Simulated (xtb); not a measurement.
# doublet C3H5BrO+ at 3 levels

Wanted: a comparison of 3 runs (GFN2-xTB, GFN0-xTB, GFN1-xTB) of doublet C3H5BrO+. 

Program for the calculation: xtb 6.7.1.

6 further runs of the same task are left out: 6 set aside as unsound or not needed.

**1. The molecule**

C3H5BrO+ has 10 atoms, charge +1, and is taken as a doublet. As SMILES of the parent species, `CO/C=C\Br`. The shape is that of a GFN2-xTB optimisation. This is one conformer, not always the lowest. That shape belongs to the parent species and isn't relaxed for this state.

Bond lengths: C1–O2 1.408 Å, O2–C3 1.348 Å, C3–C4 1.327 Å, C4–Br5 1.889 Å, C1–H6 1.088 Å, C1–H7 1.095 Å, C1–H8 1.095 Å, C3–H9 1.086 Å, C4–H10 1.074 Å. Some angles: C1–O2–C3 116.3°, O2–C3–C4 122.6°, C3–C4–Br5 121.6°, O2–C1–H6 106.2°, O2–C1–H7 111.3°, O2–C1–H8 111.3°, O2–C3–H9 117.5°, C4–C3–H9 119.9°, C3–C4–H10 123.5°, Br5–C4–H10 114.9°.

**2. Energy and forces at GFN2-xTB (run 1)**

Input file xcontrol:

```
$chrg 1
$spin 1
$end
```

Input file input.xyz:

```xyz
10
C3H5BrO
C     -1.17349    -0.56216     1.05227
O     -0.58450     0.33340     0.13990
C      0.61789    -0.02195    -0.35587
C      1.28505     0.72924    -1.22280
Br     0.59707     2.37561    -1.84141
H     -2.11758    -0.11227     1.35233
H     -1.36551    -1.53416     0.58655
H     -0.54125    -0.70370     1.93461
H      1.03957    -0.96420    -0.01915
H      2.24276     0.46018    -1.62641
```

On the command line:

```
$ xtb --gfn 2 -I xcontrol --json --grad --parallel 1 -- input.xyz > input.out
```

The log of the run:

```text
* xtb version 6.7.1
[...]
          :  # basis functions                  31          :
[...]
          :  # electrons                        29          :
[...]
          :  Hamiltonian                  GFN2-xTB          :
[...]
          :  net charge                          1          :
          :  unpaired electrons                  1          :
[...]
   *** convergence criteria satisfied after 14 iterations ***
[...]
         ::                     SUMMARY                     ::
         :::::::::::::::::::::::::::::::::::::::::::::::::::::
         :: total energy             -16.581378230904 Eh    ::
         :: gradient norm              0.088435455522 Eh/a0 ::
         :: HOMO-LUMO gap              4.235849273678 eV    ::
         ::.................................................::
         :: SCC energy               -16.744435921691 Eh    ::
         :: -> isotropic ES            0.105408631242 Eh    ::
         :: -> anisotropic ES         -0.006354367322 Eh    ::
         :: -> anisotropic XC          0.007430851714 Eh    ::
         :: -> dispersion             -0.004759470769 Eh    ::
         :: repulsion energy           0.163057690787 Eh    ::
         :: add. restraining           0.000000000000 Eh    ::
         :: total charge               1.000000000000 e     ::
         :::::::::::::::::::::::::::::::::::::::::::::::::::::
[...]
        15        1.0001           -0.6142596             -16.7149 (HOMO)
        16                         -0.4585950             -12.4790 (LUMO)
[...]
          | TOTAL ENERGY              -16.581378230904 Eh   |
          | GRADIENT NORM               0.088435455522 Eh/α |
          | HOMO-LUMO GAP               4.235849273678 eV   |
           -------------------------------------------------
[...]
```

Standard error:

```text
normal termination of xtb
```

Run time: 0.022 s. Hardware: 1 thread of Arm Neoverse V2, shared host.

**3. Energy and gradient at GFN0-xTB (run 2)**

Input file input.xyz:

```xyz
10

C     -1.173490    -0.562160     1.052270
O     -0.584500     0.333400     0.139900
C      0.617890    -0.021950    -0.355870
C      1.285050     0.729240    -1.222800
Br     0.597070     2.375610    -1.841410
H     -2.117580    -0.112270     1.352330
H     -1.365510    -1.534160     0.586550
H     -0.541250    -0.703700     1.934610
H      1.039570    -0.964200    -0.019150
H      2.242760     0.460180    -1.626410
```

On the command line:

```
$ xtb input.xyz --json --grad --chrg 1 --uhf 1 --gfn 0 > input.out 2> xtb.err
```

The log of the run:

```text
* xtb version 6.7.1
[...]
          :  # basis functions                  36          :
[...]
          :  # electrons                        29          :
[...]
 Zeroth order Hamiltonian       ...        0 min,  0.000 sec ( 18.156%)
[...]
         ::                     SUMMARY                     ::
         :::::::::::::::::::::::::::::::::::::::::::::::::::::
         :: total energy             -14.247772001995 Eh    ::
         :: gradient norm              0.093557070638 Eh/a0 ::
         :: HOMO-LUMO gap              4.007494984216 eV    ::
         ::.................................................::
         :: H0 energy                -15.761501614136 Eh    ::
         :: repulsion energy           0.169150032324 Eh    ::
         :: electrostat energy         1.371587911683 Eh    ::
         :: -> Gsolv                   0.000000000000 Eh    ::
         ::    -> Gsasa                0.000000000000 Eh    ::
         ::    -> Gshift               0.000000000000 Eh    ::
         :: dispersion energy         -0.002211230286 Eh    ::
         :: short-range corr.         -0.024797101580 Eh    ::
         :: add. restraining           0.000000000000 Eh    ::
         :: total charge               1.000000000000 e     ::
         :::::::::::::::::::::::::::::::::::::::::::::::::::::
[...]
        15        1.0000           -0.3849420             -10.4748 (HOMO)
        16                         -0.2376693              -6.4673 (LUMO)
[...]
          | TOTAL ENERGY              -14.247772001995 Eh   |
          | GRADIENT NORM               0.093557070638 Eh/α |
          | HOMO-LUMO GAP               4.007494984216 eV   |
           -------------------------------------------------
[...]
```

Standard error:

```text
normal termination of xtb
```

It took 0.022 s on 1 thread of Arm Neoverse V2, shared host.

**4. Energy and forces at GFN1-xTB (run 3)**

Input file .CHRG:

```
1
```

Input file .UHF:

```
1
```

Input file coord:

```
$coord angs
    -1.1734900    -0.5621600     1.0522700  C
    -0.5845000     0.3334000     0.1399000  O
     0.6178900    -0.0219500    -0.3558700  C
     1.2850500     0.7292400    -1.2228000  C
     0.5970700     2.3756100    -1.8414100  Br
    -2.1175800    -0.1122700     1.3523300  H
    -1.3655100    -1.5341600     0.5865500  H
    -0.5412500    -0.7037000     1.9346100  H
     1.0395700    -0.9642000    -0.0191500  H
     2.2427600     0.4601800    -1.6264100  H
$end
```

On the command line:

```
$ xtb coord --gfn 1 --grad --json | tee out.txt
```

The log of the run:

```text
* xtb version 6.7.1
[...]
          :  # basis functions                  36          :
[...]
          :  # electrons                        29          :
[...]
          :  Hamiltonian                  GFN1-xTB          :
[...]
          :  net charge                          1          :
          :  unpaired electrons                  1          :
[...]
   *** convergence criteria satisfied after 12 iterations ***
[...]
         ::                     SUMMARY                     ::
         :::::::::::::::::::::::::::::::::::::::::::::::::::::
         :: total energy             -17.052463299812 Eh    ::
         :: gradient norm              0.100255637362 Eh/a0 ::
         :: HOMO-LUMO gap              4.341274411145 eV    ::
         ::.................................................::
         :: SCC energy               -17.215616699395 Eh    ::
         :: -> electrostatic           0.143926581629 Eh    ::
         :: repulsion energy           0.166325715082 Eh    ::
         :: dispersion energy         -0.003172263877 Eh    ::
         :: halogen bond corr.        -0.000000051622 Eh    ::
         :: add. restraining           0.000000000000 Eh    ::
         :: total charge               1.000000000000 e     ::
         :::::::::::::::::::::::::::::::::::::::::::::::::::::
[...]
        15        1.0000           -0.6569642             -17.8769 (HOMO)
        16                         -0.4974253             -13.5356 (LUMO)
[...]
          | TOTAL ENERGY              -17.052463299812 Eh   |
          | GRADIENT NORM               0.100255637362 Eh/α |
          | HOMO-LUMO GAP               4.341274411145 eV   |
           -------------------------------------------------
[...]
```

Standard error:

```text
normal termination of xtb
```

Wall time 0.022 s (1 thread of Arm Neoverse V2, shared host).

**5. The series**

```
run     level  energy (Eh)  HOMO energy (eV)  LUMO energy (eV)  dispersion energy (kJ/mol)  wall time
  1  GFN2-xTB   -16.581378            -16.71            -12.48                      -12.50    0.022 s
  2  GFN0-xTB   -14.247772            -10.47             -6.47                       -5.81    0.022 s
  3  GFN1-xTB   -17.052463            -17.88            -13.54                       -8.33    0.022 s
```

**6. Results**

| quantity | value |
| --- | --- |
| run 3: total energy | -17.05246 Eh |
| run 3: HOMO energy (partly filled) | -17.88 eV |
| run 3: LUMO energy | -13.54 eV |
| run 3: dispersion energy | -8.33 kJ/mol |
| run 3: largest force on an atom | 3.396 eV/Å |

**Reading.** Force-field and semi-empirical energies have zeros of their own, so their totals don't compare. All runs together took 0.066 s, the longest 0.022 s.
